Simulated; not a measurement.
**ThS: a line through an energy map**

Aim: follow the energy of ThS (Fm-3m, No. 225; 2 atoms in the cell) along one coordinate, volume per atom, with the other held at length along [111] over the lengths across it = 0.886.

Method: DFT PBEsol, scalar-relativistic, plane waves, PAW.

40 further runs of the same task are left out: 40 set aside as unsound or not needed.

**1. Starting point**

Symmetry: Fm-3m, No. 225, cubic system. Conventional cell: a = 5.654 Å, b = 5.654 Å, c = 5.654 Å, α = 90.00°, β = 90.00°, γ = 90.00°. Th (site symmetry m-3m) is surrounded by 6 S at 2.83 Å. Around S (site symmetry m-3m) lie 6 Th at 2.83 Å.

Coordinates:

```cif
data_structure
_symmetry_space_group_name_H-M 'Fm-3m'
_symmetry_Int_Tables_number 225
_cell_length_a 5.6543
_cell_length_b 5.6543
_cell_length_c 5.6543
_cell_angle_alpha 90.000
_cell_angle_beta 90.000
_cell_angle_gamma 90.000
_cell_volume 180.77
loop_
_atom_site_label
_atom_site_type_symbol
_atom_site_symmetry_multiplicity
_atom_site_Wyckoff_symbol
_atom_site_fract_x
_atom_site_fract_y
_atom_site_fract_z
_atom_site_occupancy
Th1 Th 4 b 0.50000 0.00000 0.00000 1
S1 S 4 a 0.00000 0.00000 0.00000 1
```

This cell was relaxed beforehand with the same method: volume 22.60 Å³/atom, gap on the mesh none (metal).

**2. What is varied**

The energy is mapped over volume and the cell's shape.

The axes are (1) volume per atom: 9 values from 21.69 to 25.31 Å³; (2) length along [111] over the lengths across it, relative to the cubic cell: 9 values from 0.886 to 1.128.

Nothing else is relaxed (symmetry fixes all fractional coordinates). Energies count from the relaxed crystal. Points are written as (first, second).

**3. Point (21.69 Å³, 0.886)**

Contents of input.yaml:

```yaml
crystal:
  lattice:
    - [-0.219875592, 2.6834112742, 2.6834112742]
    - [2.6834112742, -0.219875592, 2.6834112742]
    - [2.6834112742, 2.6834112742, -0.219875592]
  atoms:
    - { symbol: Th, position: [0.5, 0.5, 0.5] }
    - { symbol: S, position: [0.0, 0.0, 0.0] }
basis:
  ecutwfc: 420
kpoints:
  mp_grid: { grid: [16, 16, 16] }
hamiltonian:
  xc: pbesol
scf:
  occupations: { method: gaussian, width: 0.15 }
output:
  forces: true
  stress: true
  eigenvalues: true
```

The run is started by

```sh
> dft run input.yaml --threads 2 --pin off --max-ram 5120MiB --backend cpu --events-out ev --progress --plain --runs-dir out
```

Log, cut to the lines that bear on the results:

```text
Warning: RAYON_NUM_THREADS=2 ignored (pool sized by the plan → 2); use --threads N
[...]
Pseudopotentials: kind: paw
Pseudopotential: Th, paw, valence charge 12, recommended cutoff 420 eV (normal), Th.paw
Pseudopotential: S, paw, valence charge 6, recommended cutoff 420 eV (normal), S.paw
Functional definition: PBEsol
[...]
Crystal: 2 atoms, lattice volume = 43.384 Å³
Basis set: ecut = 420 eV, 873 PW (Γ), exchange–correlation on 54×54×54 points (8 copies of the dense FFT grid, shifted against one another)
Bands: 13, of which v1, the nominal top of the filled ones, is band 9 counted from 1 (8 counted from 0)
Symmetry: 12 space group operations
Space group: R-3m (ITA 166), of the structure as read, at distance tolerance 3.5e-5 Å
k-points: 417 of 4096
[...]
SCF iter   1: F=—  HF=-13944.880523 eV  |F-HF|=—  |Δ(HF+E_count)|=         —  Δρ=3.33e-3  dr2=3.82e-3  ethr=1.77e-3  ⟨swp⟩=5.0  Hψ=28049  notcnv=0
[...]
SCF iter   6: F=-13944.879145 eV  HF=-13944.879145 eV  |F-HF|=6.00e-11  |Δ(HF+E_count)|=   4.60e-9  Δρ=1.82e-6  dr2=7.26e-10  ethr=1.92e-10  ⟨swp⟩=3.1  Hψ=22670  notcnv=0
[...]
SCF converged after 6 iterations
Free energy (F): -13944.879145 eV
[...]
E sigma→0 (E₀):  -13944.873164 eV
Entropy (-TS):   -0.011962 eV (-5.981 meV/atom)
Fermi energy:    15.839379 eV
[...]
--- Forces (eV/Å), atoms counted from 1 ---
  atom   1  Th    -0.00000000    -0.00000000    -0.00000000
  atom   2  S      0.00000000     0.00000000     0.00000000
[...]
--- Stress (GPa, compression-positive) ---
        4.948375       1.378403       1.378403
        1.378403       4.948375       1.378403
        1.378403       1.378403       4.948375
  P = ⅓ Tr σ = 4.9484 GPa (49.484 kbar)
--- Band table (eV; the first three rows and the last of 417) ---
  k-point 0: bands = ["-23.7852", "-1.5596", "-1.5596", "-1.2401", "0.9140", "11.7484", "11.7484", "12.0164", "14.7350", "14.7350", "16.0997", "16.6753", "16.7668"]
[...]
```

Wall time 6.7 s (2 threads of Arm Neoverse V1, shared host); peak memory 0.5 GiB.

On the map this point reads 31 meV/atom.

**4. Point (22.14 Å³, 0.886)**

Contents of input.yaml:

```yaml
crystal:
  lattice:
    - [-0.221392301, 2.701921533, 2.701921533]
    - [2.701921533, -0.221392301, 2.701921533]
    - [2.701921533, 2.701921533, -0.221392301]
  atoms:
    - { symbol: Th, position: [0.5, 0.5, 0.5] }
    - { symbol: S, position: [0.0, 0.0, 0.0] }
basis:
  ecutwfc: 420
kpoints:
  mp_grid: { grid: [16, 16, 16] }
hamiltonian:
  xc: pbesol
scf:
  occupations: { method: gaussian, width: 0.15 }
output:
  forces: true
  stress: true
  eigenvalues: true
  write_density: true
  write_potential: true
  elf: true
  volumetric_format: npy
```

The run is started by

```sh
> dft run input.yaml --threads 2 --pin off --max-ram 5120MiB --backend cpu --events-out ev --progress --plain --runs-dir out
```

Log, cut to the lines that bear on the results:

```text
Warning: RAYON_NUM_THREADS=2 ignored (pool sized by the plan → 2); use --threads N
[...]
[... 4 set-up lines as earlier in the session ...]
[...]
Crystal: 2 atoms, lattice volume = 44.288 Å³
Basis set: ecut = 420 eV, 873 PW (Γ), exchange–correlation on 54×54×54 points (8 copies of the dense FFT grid, shifted against one another)
Bands: 13, of which v1, the nominal top of the filled ones, is band 9 counted from 1 (8 counted from 0)
[... 2 set-up lines as earlier in the session ...]
k-points: 417 of 4096
[...]
SCF iter   1: F=—  HF=-13944.899792 eV  |F-HF|=—  |Δ(HF+E_count)|=         —  Δρ=3.38e-3  dr2=4.21e-3  ethr=1.77e-3  ⟨swp⟩=4.9  Hψ=27938  notcnv=0
[...]
SCF iter   6: F=-13944.898538 eV  HF=-13944.898538 eV  |F-HF|=3.46e-11  |Δ(HF+E_count)|=   7.56e-9  Δρ=1.91e-6  dr2=7.62e-10  ethr=1.87e-10  ⟨swp⟩=6.9  Hψ=34980  notcnv=0
[...]
SCF converged after 6 iterations
Free energy (F): -13944.898538 eV
[...]
E sigma→0 (E₀):  -13944.892398 eV
Entropy (-TS):   -0.012279 eV (-6.140 meV/atom)
Fermi energy:    15.506391 eV
[...]
--- Forces (eV/Å), atoms counted from 1 ---
  atom   1  Th     0.00000000    -0.00000000     0.00000000
  atom   2  S     -0.00000000    -0.00000000     0.00000000
[...]
--- Stress (GPa, compression-positive) ---
        1.980775       1.478656       1.478656
        1.478656       1.980775       1.478656
        1.478656       1.478656       1.980775
  P = ⅓ Tr σ = 1.9808 GPa (19.808 kbar)
--- Band table (eV; the first three rows and the last of 417) ---
  k-point 0: bands = ["-24.1924", "-1.9632", "-1.9632", "-1.6623", "0.6272", "11.4243", "11.4243", "11.6953", "14.4313", "14.4313", "15.7128", "16.3276", "16.4171"]
[...]
```

Run time: 9.2 s. Hardware: 2 threads of Arm Neoverse V1, shared host; peak memory 0.51 GiB.

The maps below are laid out on this run's own conventional cell (a, b, c = 4.134, 4.134, 8.976 Å).

Density in a lattice plane of the grid's cell (edges 4.13 and 8.98 Å, at 0.000 of the third edge), which holds Th and S.

Ten even steps from ' ' (-0.03 e/Å³) to '@' (1.52 e/Å³):
```
**##++::..........::++##
====::......::......::==
..........::--::........
      ....::::::....    
      ....::::::....    
      ....::::::....    
..........::::::........
##**--::..........::--**
##@@%%==..........==%%@@
==**@@++..      ..++@@**
##@@%%==..........==%%@@
##**--::..........::--**
..........::::::........
      ....::::::....    
      ....::::::....    
      ....::::::....    
..........::--::........
====::......::......::==
**##++::..........::++##
  ++**--....  ....--**++
```
Columns run along the first of these edges and rows up along the second, over one cell in 12 and 20 even steps from the bottom left corner. Atoms in the plane (fractional): Th at (0.00, 0.50), S at (0.00, 0.00).

ELF in the same plane.

Ten even steps from ' ' (0.02) to '@' (0.83):
```
++%%@@##--......--##@@%%
@@@@##--..::--::..--##@@
**++::..::==++==::..::++
::::......::--::......::
::::::....::::::....::::
::::::::==++++++==::::::
--::..::==######==::..::
@@@@**::::++**++::::**@@
--**@@**..::::::..**@@**
    %%##::  ..  ::##%%  
--**@@**..::::::..**@@**
@@@@**::::++**++::::**@@
--::..::==######==::..::
::::::::==++++++==::::::
::::::....::::::....::::
::::......::--::......::
**++::..::==++==::..::++
@@@@##--..::--::..--##@@
++%%@@##--......--##@@%%
  --@@@@++::..::++@@@@--
```
Columns run along the first of these edges and rows up along the second, over one cell in 12 and 20 even steps from the bottom left corner. Atoms in the plane (fractional): Th at (0.00, 0.50), S at (0.00, 0.00).

Both are smooth fields of the valence electrons: close to the nuclei they are not physical.

Outside the cores ELF peaks at 0.85 in the shell around S, 0.8 Å from S.

That is 21 meV/atom from the zero.

**5. Point (22.60 Å³, 0.886)**

Contents of input.yaml:

```yaml
crystal:
  lattice:
    - [-0.2228891279, 2.7201891454, 2.7201891454]
    - [2.7201891454, -0.2228891279, 2.7201891454]
    - [2.7201891454, 2.7201891454, -0.2228891279]
  atoms:
    - { symbol: Th, position: [0.5, 0.5, 0.5] }
    - { symbol: S, position: [0.0, 0.0, 0.0] }
basis:
  ecutwfc: 420
kpoints:
  mp_grid: { grid: [16, 16, 16] }
hamiltonian:
  xc: pbesol
scf:
  occupations: { method: gaussian, width: 0.15 }
output:
  forces: true
  stress: true
  eigenvalues: true
```

The run is started by

```sh
> dft run input.yaml --threads 2 --pin off --max-ram 5120MiB --backend cpu --events-out ev --progress --plain --runs-dir out
```

Log, cut to the lines that bear on the results:

```text
Warning: RAYON_NUM_THREADS=2 ignored (pool sized by the plan → 2); use --threads N
[...]
[... 4 set-up lines as earlier in the session ...]
[...]
Crystal: 2 atoms, lattice volume = 45.192 Å³
Basis set: ecut = 420 eV, 893 PW (Γ), exchange–correlation on 54×54×54 points (8 copies of the dense FFT grid, shifted against one another)
Bands: 13, of which v1, the nominal top of the filled ones, is band 9 counted from 1 (8 counted from 0)
[... 1 set-up line as earlier in the session ...]
Space group: R-3m (ITA 166), of the structure as read, at distance tolerance 3.6e-5 Å
k-points: 417 of 4096
[...]
SCF iter   1: F=—  HF=-13944.903327 eV  |F-HF|=—  |Δ(HF+E_count)|=         —  Δρ=3.46e-3  dr2=4.70e-3  ethr=1.77e-3  ⟨swp⟩=4.8  Hψ=27881  notcnv=0
[...]
SCF iter   6: F=-13944.902076 eV  HF=-13944.902076 eV  |F-HF|=4.00e-11  |Δ(HF+E_count)|=   8.23e-9  Δρ=1.97e-6  dr2=9.08e-10  ethr=2.06e-10  ⟨swp⟩=3.0  Hψ=21906  notcnv=0
[...]
SCF converged after 6 iterations
Free energy (F): -13944.902076 eV
[...]
E sigma→0 (E₀):  -13944.895764 eV
Entropy (-TS):   -0.012624 eV (-6.312 meV/atom)
Fermi energy:    15.184493 eV
[...]
--- Forces (eV/Å), atoms counted from 1 ---
  atom   1  Th     0.00000000     0.00000000    -0.00000000
  atom   2  S      0.00000000    -0.00000000    -0.00000000
[...]
--- Stress (GPa, compression-positive) ---
       -0.677750       1.558114       1.558114
        1.558114      -0.677750       1.558114
        1.558114       1.558114      -0.677750
  P = ⅓ Tr σ = -0.6777 GPa (-6.777 kbar)
--- Band table (eV; the first three rows and the last of 417) ---
  k-point 0: bands = ["-24.5867", "-2.3535", "-2.3535", "-2.0699", "0.3529", "11.1129", "11.1129", "11.3864", "14.1379", "14.1379", "15.3334", "15.9905", "16.0795"]
[...]
```

Wall time 6.8 s (2 threads of Arm Neoverse V1, shared host); peak memory 0.5 GiB.

Energy on the map's scale: 20 meV/atom.

**6. The run at (23.05 Å³, 0.886)**

Edit input.yaml of step 5 so:

```diff
@@ -2,5 +2,5 @@
   lattice:
-    - [-0.2228891279, 2.7201891454, 2.7201891454]
-    - [2.7201891454, -0.2228891279, 2.7201891454]
-    - [2.7201891454, 2.7201891454, -0.2228891279]
+    - [-0.2243648942, 2.7381997299, 2.7381997299]
+    - [2.7381997299, -0.2243648942, 2.7381997299]
+    - [2.7381997299, 2.7381997299, -0.2243648942]
   atoms:
```

The run is started by

```sh
> dft run input.yaml --threads 2 --pin off --max-ram 5120MiB --backend cpu --events-out ev --progress --plain --runs-dir out
```

Log, cut to the lines that bear on the results:

```text
Warning: RAYON_NUM_THREADS=2 ignored (pool sized by the plan → 2); use --threads N
[...]
[... 4 set-up lines as earlier in the session ...]
[...]
Crystal: 2 atoms, lattice volume = 46.096 Å³
Basis set: ecut = 420 eV, 893 PW (Γ), exchange–correlation on 54×54×54 points (8 copies of the dense FFT grid, shifted against one another)
Bands: 13, of which v1, the nominal top of the filled ones, is band 9 counted from 1 (8 counted from 0)
[... 2 set-up lines as earlier in the session ...]
k-points: 417 of 4096
[...]
SCF iter   1: F=—  HF=-13944.892788 eV  |F-HF|=—  |Δ(HF+E_count)|=         —  Δρ=3.55e-3  dr2=5.28e-3  ethr=1.77e-3  ⟨swp⟩=4.7  Hψ=27797  notcnv=0
[...]
SCF iter   6: F=-13944.891423 eV  HF=-13944.891423 eV  |F-HF|=1.55e-10  |Δ(HF+E_count)|=   7.51e-9  Δρ=1.99e-6  dr2=1.21e-9  ethr=2.32e-10  ⟨swp⟩=3.1  Hψ=21553  notcnv=0
[...]
SCF converged after 6 iterations
Free energy (F): -13944.891423 eV
[...]
E sigma→0 (E₀):  -13944.884922 eV
Entropy (-TS):   -0.013002 eV (-6.501 meV/atom)
Fermi energy:    14.873402 eV
[...]
--- Forces (eV/Å), atoms counted from 1 ---
  atom   1  Th     0.00000000     0.00000000     0.00000000
  atom   2  S      0.00000000     0.00000000     0.00000000
[...]
--- Stress (GPa, compression-positive) ---
       -3.054698       1.619708       1.619708
        1.619708      -3.054698       1.619708
        1.619708       1.619708      -3.054698
  P = ⅓ Tr σ = -3.0547 GPa (-30.547 kbar)
--- Band table (eV; the first three rows and the last of 417) ---
  k-point 0: bands = ["-24.9682", "-2.7309", "-2.7309", "-2.4629", "0.0903", "10.8141", "10.8141", "11.0896", "13.8548", "13.8548", "14.9618", "15.6641", "15.7539"]
[...]
```

Wall time 7 s (2 threads of Arm Neoverse V1, shared host); peak memory 0.51 GiB.

Energy on the map's scale: 25 meV/atom.

**7. The run at (23.50 Å³, 0.886)**

Contents of input.yaml:

```yaml
crystal:
  lattice:
    - [-0.2258221011, 2.7559838119, 2.7559838119]
    - [2.7559838119, -0.2258221011, 2.7559838119]
    - [2.7559838119, 2.7559838119, -0.2258221011]
  atoms:
    - { symbol: Th, position: [0.5, 0.5, 0.5] }
    - { symbol: S, position: [0.0, 0.0, 0.0] }
basis:
  ecutwfc: 420
kpoints:
  mp_grid: { grid: [16, 16, 16] }
hamiltonian:
  xc: pbesol
scf:
  occupations: { method: gaussian, width: 0.15 }
output:
  forces: true
  stress: true
  eigenvalues: true
  write_density: true
  write_potential: true
  elf: true
  volumetric_format: npy
```

The run is started by

```sh
> dft run input.yaml --threads 2 --pin off --max-ram 5120MiB --backend cpu --events-out ev --progress --plain --runs-dir out
```

Log, cut to the lines that bear on the results:

```text
[...]
SCF converged after 6 iterations
Free energy (F): -13944.868078 eV
[...]
E sigma→0 (E₀):  -13944.861372 eV
Entropy (-TS):   -0.013413 eV (-6.706 meV/atom)
Fermi energy:    14.572057 eV
[...]
--- Forces (eV/Å), atoms counted from 1 ---
  atom   1  Th    -0.00000000    -0.00000000     0.00000000
  atom   2  S      0.00000000     0.00000000     0.00000000
[...]
--- Stress (GPa, compression-positive) ---
       -5.179675       1.665985       1.665985
        1.665985      -5.179675       1.665985
        1.665985       1.665985      -5.179675
  P = ⅓ Tr σ = -5.1797 GPa (-51.797 kbar)
--- Band table (eV; the first three rows and the last of 417) ---
  k-point 0: bands = ["-25.3380", "-3.0963", "-3.0963", "-2.8427", "-0.1614", "10.5266", "10.5266", "10.8037", "13.5808", "13.5808", "14.5972", "15.3473", "15.4392"]
[...]
```

Wall time 9.3 s (2 threads of Arm Neoverse V1, shared host); peak memory 0.52 GiB.

Axes a, b and c in the maps are those of this run's conventional cell (a, b, c = 4.217, 4.217, 9.156 Å).

Density in a lattice plane of the grid's cell (edges 4.22 and 9.16 Å, at 0.000 of the third edge), which holds Th and S.

Values in e/Å³, 12 rows by 6 columns:
```
 0.92  0.50  0.19  0.20  0.19  0.50
 0.14  0.12  0.21  0.40  0.21  0.12
 0.08  0.09  0.18  0.30  0.18  0.09
 0.17  0.14  0.21  0.32  0.21  0.14
 1.49  0.79  0.19  0.18  0.19  0.79
 0.62  1.51  0.22  0.10  0.22  1.51
 1.49  0.79  0.19  0.18  0.19  0.79
 0.17  0.14  0.21  0.32  0.21  0.14
 0.08  0.09  0.18  0.30  0.18  0.09
 0.14  0.12  0.21  0.40  0.21  0.12
 0.92  0.50  0.19  0.20  0.19  0.50
-0.03  1.01  0.21  0.11  0.21  1.01
```
Columns run along the first of these edges and rows up along the second, over one cell in 6 and 12 even steps from the bottom left corner. Atoms in the plane (fractional): Th at (0.00, 0.50), S at (0.00, 0.00).

ELF in the same plane.

Values, 12 rows by 6 columns:
```
0.83 0.76 0.18 0.24 0.18 0.76
0.39 0.18 0.18 0.42 0.18 0.18
0.26 0.20 0.17 0.20 0.17 0.20
0.22 0.16 0.42 0.62 0.42 0.16
0.81 0.66 0.18 0.46 0.18 0.66
0.04 0.75 0.19 0.12 0.19 0.75
0.81 0.66 0.18 0.46 0.18 0.66
0.22 0.16 0.42 0.62 0.42 0.16
0.26 0.20 0.17 0.20 0.17 0.20
0.39 0.18 0.18 0.42 0.18 0.18
0.83 0.76 0.18 0.24 0.18 0.76
0.02 0.80 0.44 0.14 0.44 0.80
```
Columns run along the first of these edges and rows up along the second, over one cell in 6 and 12 even steps from the bottom left corner. Atoms in the plane (fractional): Th at (0.00, 0.50), S at (0.00, 0.00).

Both are smooth fields of the valence electrons: close to the nuclei they are not physical.

Outside the cores ELF peaks at 0.85 in the shell around S, 0.8 Å from S.

On the map this point reads 37 meV/atom.

**8. The run at (23.95 Å³, 0.886)**

Contents of input.yaml:

```yaml
crystal:
  lattice:
    - [-0.2272607405, 2.7735412913, 2.7735412913]
    - [2.7735412913, -0.2272607405, 2.7735412913]
    - [2.7735412913, 2.7735412913, -0.2272607405]
  atoms:
    - { symbol: Th, position: [0.5, 0.5, 0.5] }
    - { symbol: S, position: [0.0, 0.0, 0.0] }
basis:
  ecutwfc: 420
kpoints:
  mp_grid: { grid: [16, 16, 16] }
hamiltonian:
  xc: pbesol
scf:
  occupations: { method: gaussian, width: 0.15 }
output:
  forces: true
  stress: true
  eigenvalues: true
```

The run is started by

```sh
> dft run input.yaml --threads 2 --pin off --max-ram 5120MiB --backend cpu --events-out ev --progress --plain --runs-dir out
```

Log, cut to the lines that bear on the results:

```text
[...]
SCF converged after 6 iterations
Free energy (F): -13944.833401 eV
[...]
E sigma→0 (E₀):  -13944.826479 eV
Entropy (-TS):   -0.013845 eV (-6.922 meV/atom)
Fermi energy:    14.279990 eV
[...]
--- Forces (eV/Å), atoms counted from 1 ---
  atom   1  Th     0.00000000     0.00000000    -0.00000000
  atom   2  S     -0.00000000    -0.00000000     0.00000000
[...]
--- Stress (GPa, compression-positive) ---
       -7.075088       1.698642       1.698642
        1.698642      -7.075088       1.698642
        1.698642       1.698642      -7.075088
  P = ⅓ Tr σ = -7.0751 GPa (-70.751 kbar)
--- Band table (eV; the first three rows and the last of 417) ---
  k-point 0: bands = ["-25.6965", "-3.4504", "-3.4504", "-3.2098", "-0.4031", "10.2500", "10.2500", "10.5283", "13.3158", "13.3158", "14.2399", "15.0397", "15.1348"]
[...]
```

Wall time 7.1 s (2 threads of Arm Neoverse V1, shared host); peak memory 0.51 GiB.

That is 54 meV/atom from the zero.

**9. Grid point (24.40 Å³, 0.886)**

Edit input.yaml of step 8 so:

```diff
@@ -2,5 +2,5 @@
   lattice:
-    - [-0.2272607405, 2.7735412913, 2.7735412913]
-    - [2.7735412913, -0.2272607405, 2.7735412913]
-    - [2.7735412913, 2.7735412913, -0.2272607405]
+    - [-0.2286813928, 2.7908792514, 2.7908792514]
+    - [2.7908792514, -0.2286813928, 2.7908792514]
+    - [2.7908792514, 2.7908792514, -0.2286813928]
   atoms:
```

The run is started by

```sh
> dft run input.yaml --threads 2 --pin off --max-ram 5120MiB --backend cpu --events-out ev --progress --plain --runs-dir out
```

Log, cut to the lines that bear on the results:

```text
[...]
SCF converged after 6 iterations
Free energy (F): -13944.788625 eV
[...]
E sigma→0 (E₀):  -13944.781487 eV
Entropy (-TS):   -0.014277 eV (-7.139 meV/atom)
Fermi energy:    13.996715 eV
[...]
--- Forces (eV/Å), atoms counted from 1 ---
  atom   1  Th     0.00000000     0.00000000     0.00000000
  atom   2  S      0.00000000     0.00000000    -0.00000000
[...]
--- Stress (GPa, compression-positive) ---
       -8.762860       1.718914       1.718914
        1.718914      -8.762860       1.718914
        1.718914       1.718914      -8.762860
  P = ⅓ Tr σ = -8.7629 GPa (-87.629 kbar)
--- Band table (eV; the first three rows and the last of 417) ---
  k-point 0: bands = ["-26.0443", "-3.7937", "-3.7937", "-3.5648", "-0.6352", "9.9837", "9.9837", "10.2628", "13.0591", "13.0591", "13.8899", "14.7410", "14.8403"]
[...]
```

Run time: 7 s. Hardware: 2 threads of Arm Neoverse V1, shared host; peak memory 0.52 GiB.

That is 76 meV/atom from the zero.

(Part 1 of 2 ends here.)
